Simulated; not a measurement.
A first try at a single point from an input written key by key of B2BrH5OSi, SMILES BBO[SiH2]Br, using the DFT code, driven from Python.

Contents of `b2brh5osi.yaml`:
```yaml
crystal:
  periodic: [false, false, false]
  atoms:
    - { symbol: B, position_ang: [-0.2375, -0.9076, 1.8306] }
    - { symbol: B, position_ang: [-0.2861, -1.0531, 0.1677] }
    - { symbol: O, position_ang: [-0.9843, -0.0707, -0.7046] }
    - { symbol: Si, position_ang: [0.3507, 1.0216, -1.2268] }
    - { symbol: Br, position_ang: [-0.6407, 2.5617, -2.5867] }
    - { symbol: H, position_ang: [-0.7799, 0.1107, 2.3015] }
    - { symbol: H, position_ang: [0.2413, -1.6792, 2.5111] }
    - { symbol: H, position_ang: [0.2143, -2.0156, -0.3095] }
    - { symbol: H, position_ang: [0.8967, 1.7019, -0.0263] }
    - { symbol: H, position_ang: [1.3085, 0.2791, -1.9541] }
basis:
  gaussian: { orbitals: def2-SVP }
hamiltonian:
  xc: b3lyp
output:
  forces: true
```

`deck_b2brh5osi.py`
```python
"""Run B2BrH5OSi from an input written out key by key."""

import dft as az
import numpy as np


def main() -> None:
    session = az.Session.from_deck("b2brh5osi.yaml")
    report = session.plan(threads=1).execute().report()

    for key in ("converged", "free_energy_ev", "reference_energy_ev", "n_frozen", "n_occupied", "n_virtual"):
        print(f"{key:22s} {report[key]}")
    symbols = ["B", "B", "O", "Si", "Br", "H", "H", "H", "H", "H"]
    field = report["mean_field"]
    print("<S^2> =", round(abs(field["state"]["spin_squared"]), 4), " all-electron relativity setting:", field["relativity"])
    print("passes:", field["passes"])
    if "symmetry" in field:
        print("occupied orbitals by irrep:", field["symmetry"]["occupied"])

    forces = np.array(report["forces_ev_ang"])
    print("largest force", round(float(np.linalg.norm(forces, axis=1).max()), 4), "eV/A, rms", round(float(np.sqrt((forces ** 2).mean())), 4))
    charges = report["charge_distribution"]
    dipole = np.array(charges["dipole_moment_e_ang"]) * 4.803205
    print("dipole (D): {:.3f} {:.3f} {:.3f}, length {:.3f}".format(*dipole, np.linalg.norm(dipole)))
    print("atom  Mulliken   Lowdin")
    for symbol, m, l in zip(symbols, charges["mulliken_charges_e"], charges["lowdin_charges_e"]):
        print(f"{symbol:4s} {m:9.3f} {l:8.3f}")


if __name__ == "__main__":
    main()
```

```console
$ python deck_b2brh5osi.py
Traceback (most recent call last):
  File "deck_b2brh5osi.py", line 31, in <module>
    main()
    ~~~~^^
  File "deck_b2brh5osi.py", line 9, in main
    report = session.plan(threads=1).execute().report()
TypeError: 'dict' object is not callable
$ echo $?
1
```

Find the fault and give the corrected script.

The fault: report is a dict, not a method. The change:

```diff
--- before
+++ after
@@ -8,3 +8,3 @@
     session = az.Session.from_deck("b2brh5osi.yaml")
-    report = session.plan(threads=1).execute().report()
+    report = session.plan(threads=1).execute().report
```

With that change:

Running `python deck_b2brh5osi.py` prints:
```text
converged              True
free_energy_ev         -81393.36973474878
reference_energy_ev    -81393.36973474878
n_frozen               0
n_occupied             [36, 36]
n_virtual              [81, 81]
<S^2> = 0.0  all-electron relativity setting: none
passes: {'evaluations': 15, 'products': 12}
occupied orbitals by irrep: [{'A': 36}, {'A': 36}]
largest force 4.2968 eV/A, rms 1.412
dipole (D): 1.857 -0.507 0.622, length 2.023
atom  Mulliken   Lowdin
B        0.025    0.034
B        0.181   -0.231
O       -0.407    0.033
Si       0.664    0.341
Br      -0.236    0.016
H       -0.029   -0.001
H       -0.009   -0.018
H       -0.049   -0.029
H       -0.069   -0.072
H       -0.071   -0.076
```

What to keep in mind:
- Total energies depend on the basis set; only differences at equal settings carry meaning.
- The geometry is a force-field or estimated start, not a minimum of this method, and the basis set is short of its limit.
- The Löwdin charges here are taken after orthogonalising the functions within each atom; they differ from plain Löwdin charges, and their signs can be unphysical.
- Timing: 2.2 s on 1 thread of AMD EPYC 9R45 96-Core Processor (Zen 5), on a shared host, peak memory 0.32 GiB.

(Lines on the test bed's own set-up are left out of the output.)
